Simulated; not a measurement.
# B₂H₂ClF: geometry optimisation

Aim: relax B₂H₂ClF at this level.

Program: an electronic-structure code. Level of theory: RKS PBE-D4/def2-SVP. These are calculated values, not measurements.

### Step 1. Starting geometry

SMILES `FBBCl`, 6 atoms, charge 0, spin multiplicity 1.

Atoms are counted from 1 here; the program's logs count them from 0.

Bond lengths: F1–B2 1.337 Å, B2–B3 1.702 Å, B2–H5 1.228 Å, B3–Cl4 1.761 Å, B3–H6 1.217 Å. Angles: F1–B2–B3 121.9°, F1–B2–H5 115.9°, B3–B2–H5 122.2°, B2–B3–Cl4 117.3°, B2–B3–H6 126.7°, Cl4–B3–H6 116.0°.

Coordinates:

```mol
B2ClFH2
  3D, bonds by distance, orders not assigned

  6  5  0  0  0  0  0  0  0  0999 V2000
    1.4197   -1.3296   -0.2782 F   0  0
    0.8076   -0.1444   -0.3624 B   0  0
   -0.6376    0.1826    0.4753 B   0  0
   -2.1500   -0.1111   -0.3783 Cl  0  0
    1.3415    0.6833   -1.0952 H   0  0
   -0.7392    0.6551    1.5926 H   0  0
  1  2  8  0
  2  3  8  0
  2  5  8  0
  3  4  8  0
  3  6  8  0
M  END
```

### Step 2. Relaxation

Contents of input.yaml:

```yaml
crystal:
  periodic: [false, false, false]
  atoms:
    - { symbol: F, position_ang: [1.419745, -1.329581, -0.278199] }
    - { symbol: B, position_ang: [0.807639, -0.144412, -0.36239] }
    - { symbol: B, position_ang: [-0.637609, 0.18257, 0.475304] }
    - { symbol: Cl, position_ang: [-2.149977, -0.111089, -0.378293] }
    - { symbol: H, position_ang: [1.341489, 0.683306, -1.095176] }
    - { symbol: H, position_ang: [-0.739186, 0.655107, 1.592554] }
basis:
  gaussian: { orbitals: def2-SVP }
hamiltonian:
  xc: pbe
  dispersion: d4
output:
  forces: true
relax:
  f_tol: 0.003
  max_steps: 120
```

Run with:

```sh
$ dft run input.yaml --threads 1 --pin off --max-ram 2560MiB --backend cpu --events-out ev --progress --plain --runs-dir out
```

The program printed:

```text
Warning: RAYON_NUM_THREADS=1 ignored (pool sized by the plan → 1); use --threads N
The last accepted step is kept in <dir> (removed where the run ends without a failure and the disk answers)
Engine: dft, aarch64-unknown-linux-gnu
Functional definition: PBE
  parameter kappa = 0.804
  parameter beta = 0.06672455060314922
  exchange = pbe_x(kappa = kappa, mu = beta*pi^2/3)
  correlation = pbe_c(beta = beta)
767 factors; their error is unknown
mean field evaluation 1: about -16606.2655 eV, gradient 3.0e1 eV
mean field evaluation 2: about -16604.0533 eV, gradient 4.4e1 eV
mean field evaluation 4: about -16608.8191 eV, gradient 4.6e0 eV
mean field evaluation 8: about -16608.8626 eV, gradient 2.4e-2 eV
mean field evaluation 16: about -16608.8282 eV, gradient 4.0e-5 eV
mean field -16608.82819327 eV, -610.3631782347 hartree, gradient 4.0e-5 eV, S^2 0.000000; 0 other end points of the search recorded, 0 dependent functions left out
the calculation of the forces begins
reference -16608.82822292 eV, -610.3631793240 hartree; 19, 19 occupied and 51, 51 virtual orbitals, 767 factors
relax step   1: F+E_penalty+E_count = -16608.92228278 eV  Δ(F+E_penalty+E_count) = +0.000e0 eV  max|allowed force component| = 1.592e-2 eV/Å  Δτ_max = 0.0000 Å  (25 SCF iters, accepted)
these checks for a lower state are left out or cut short: starts, cluster_reference, orbital_swaps, neighbouring_geometries, increment
767 factors; their error is unknown
mean field -16608.82825530 eV, -610.3631805140 hartree, gradient 1.2e-5 eV, S^2 0.000000; 0 other end points of the search recorded, 0 dependent functions left out
the calculation of the forces begins
reference -16608.82828494 eV, -610.3631816034 hartree; 19, 19 occupied and 51, 51 virtual orbitals, 767 factors
relax step   2: F+E_penalty+E_count = -16608.92231005 eV  Δ(F+E_penalty+E_count) = -2.727e-5 eV  max|allowed force component| = 1.134e-2 eV/Å  Δτ_max = 0.0021 Å  (22 SCF iters, accepted)
these checks for a lower state are left out or cut short: starts, cluster_reference, orbital_swaps, neighbouring_geometries, increment
767 factors; their error is unknown
mean field -16608.82826940 eV, -610.3631810323 hartree, gradient 3.3e-5 eV, S^2 0.000000; 0 other end points of the search recorded, 0 dependent functions left out
the calculation of the forces begins
reference -16608.82829904 eV, -610.3631821217 hartree; 19, 19 occupied and 51, 51 virtual orbitals, 767 factors
relax step   3: F+E_penalty+E_count = -16608.92231998 eV  Δ(F+E_penalty+E_count) = -9.929e-6 eV  max|allowed force component| = 7.787e-3 eV/Å  Δτ_max = 0.0007 Å  (19 SCF iters, accepted)
these checks for a lower state are left out or cut short: starts, cluster_reference, orbital_swaps, neighbouring_geometries, increment
767 factors; their error is unknown
mean field evaluation 32: about -16608.8283 eV, gradient 9.1e-6 eV
mean field -16608.82829698 eV, -610.3631820457 hartree, gradient 9.1e-6 eV, S^2 0.000000; 0 other end points of the search recorded, 0 dependent functions left out
the calculation of the forces begins
reference -16608.82832662 eV, -610.3631831350 hartree; 19, 19 occupied and 51, 51 virtual orbitals, 767 factors
relax step   4: F+E_penalty+E_count = -16608.92232940 eV  Δ(F+E_penalty+E_count) = -9.414e-6 eV  max|allowed force component| = 4.900e-3 eV/Å  Δτ_max = 0.0015 Å  (21 SCF iters, accepted)
these checks for a lower state are left out or cut short: starts, cluster_reference, orbital_swaps, neighbouring_geometries, increment
767 factors; their error is unknown
mean field -16608.82830748 eV, -610.3631824318 hartree, gradient 4.6e-5 eV, S^2 0.000000; 0 other end points of the search recorded, 0 dependent functions left out
the calculation of the forces begins
reference -16608.82833712 eV, -610.3631835211 hartree; 19, 19 occupied and 51, 51 virtual orbitals, 767 factors
relax step   5: F+E_penalty+E_count = -16608.92233148 eV  Δ(F+E_penalty+E_count) = -2.087e-6 eV  max|allowed force component| = 4.348e-3 eV/Å  Δτ_max = 0.0006 Å  (18 SCF iters, accepted)
these checks for a lower state are left out or cut short: starts, cluster_reference, orbital_swaps, neighbouring_geometries, increment
767 factors; their error is unknown
mean field -16608.82831886 eV, -610.3631828500 hartree, gradient 5.7e-5 eV, S^2 0.000000; 0 other end points of the search recorded, 0 dependent functions left out
the calculation of the forces begins
reference -16608.82834850 eV, -610.3631839393 hartree; 19, 19 occupied and 51, 51 virtual orbitals, 767 factors
relax step   6: F+E_penalty+E_count = -16608.92233402 eV  Δ(F+E_penalty+E_count) = -2.538e-6 eV  max|allowed force component| = 2.897e-3 eV/Å  Δτ_max = 0.0007 Å  (19 SCF iters, accepted)
767 factors; their error is unknown
mean field -16608.82831886 eV, -610.3631828500 hartree, gradient 5.7e-5 eV, S^2 0.000000; 1 other end points of the search recorded, 0 dependent functions left out
the calculation of the forces begins
reference -16608.82834850 eV, -610.3631839393 hartree; 19, 19 occupied and 51, 51 virtual orbitals, 767 factors
Total energy: -16608.92236366 eV, -610.3666389327 hartree
Atom 0 at     1.424611    -1.328801    -0.278050 Å, force    -0.001465     0.000677     0.000880 eV/Å
Atom 1 at     0.807298    -0.146366    -0.361792 Å, force     0.002897    -0.002816    -0.002193 eV/Å
Atom 2 at    -0.638740     0.181732     0.473889 Å, force    -0.002403    -0.000143    -0.002472 eV/Å
Atom 3 at    -2.153494    -0.108163    -0.377137 Å, force     0.002189     0.000011     0.000813 eV/Å
Atom 4 at     1.340688     0.682858    -1.093948 Å, force    -0.001906     0.001403     0.001662 eV/Å
Atom 5 at    -0.738261     0.654642     1.590838 Å, force     0.000687     0.000869     0.001312 eV/Å
Dipole moment:    -0.022739     0.093652     0.041514 e Å
```

It took 9.5 s on 1 thread of Arm Neoverse V2, shared host; peak memory 0.13 GiB.

Step by step:

```csv
step,energy from step 1 (eV),largest force component (eV/Å)
1,0.0000,0.0159
2,0.0000,0.0113
3,0.0000,0.0078
4,0.0000,0.0049
5,0.0000,0.0043
6,-0.0001,0.0029
```

Bond lengths before and after, largest changes first:

| bond | before (Å) | after (Å) | change (Å) |
| --- | --- | --- | --- |
| B2–H5 | 1.228 | 1.228 | +0.000 |
| B3–H6 | 1.217 | 1.217 | -0.000 |
| B3–Cl4 | 1.761 | 1.761 | +0.000 |
| B2–B3 | 1.702 | 1.702 | -0.000 |
| F1–B2 | 1.337 | 1.337 | -0.000 |

### Step 3. Summary of results

| quantity | value |
| --- | --- |
| energy gained | 0.0001 eV |
| root mean square move | 0.003 Å |
| dipole moment | 0.50 D |

In words: Bond lengths: F1–B2 1.337 Å, B2–B3 1.702 Å, B2–H5 1.228 Å, B3–Cl4 1.761 Å, B3–H6 1.217 Å. Angles: F1–B2–B3 122.2°, F1–B2–H5 115.7°, B3–B2–H5 122.1°, B2–B3–Cl4 117.5°, B2–B3–H6 126.5°, Cl4–B3–H6 115.9°. No frequencies were computed here.
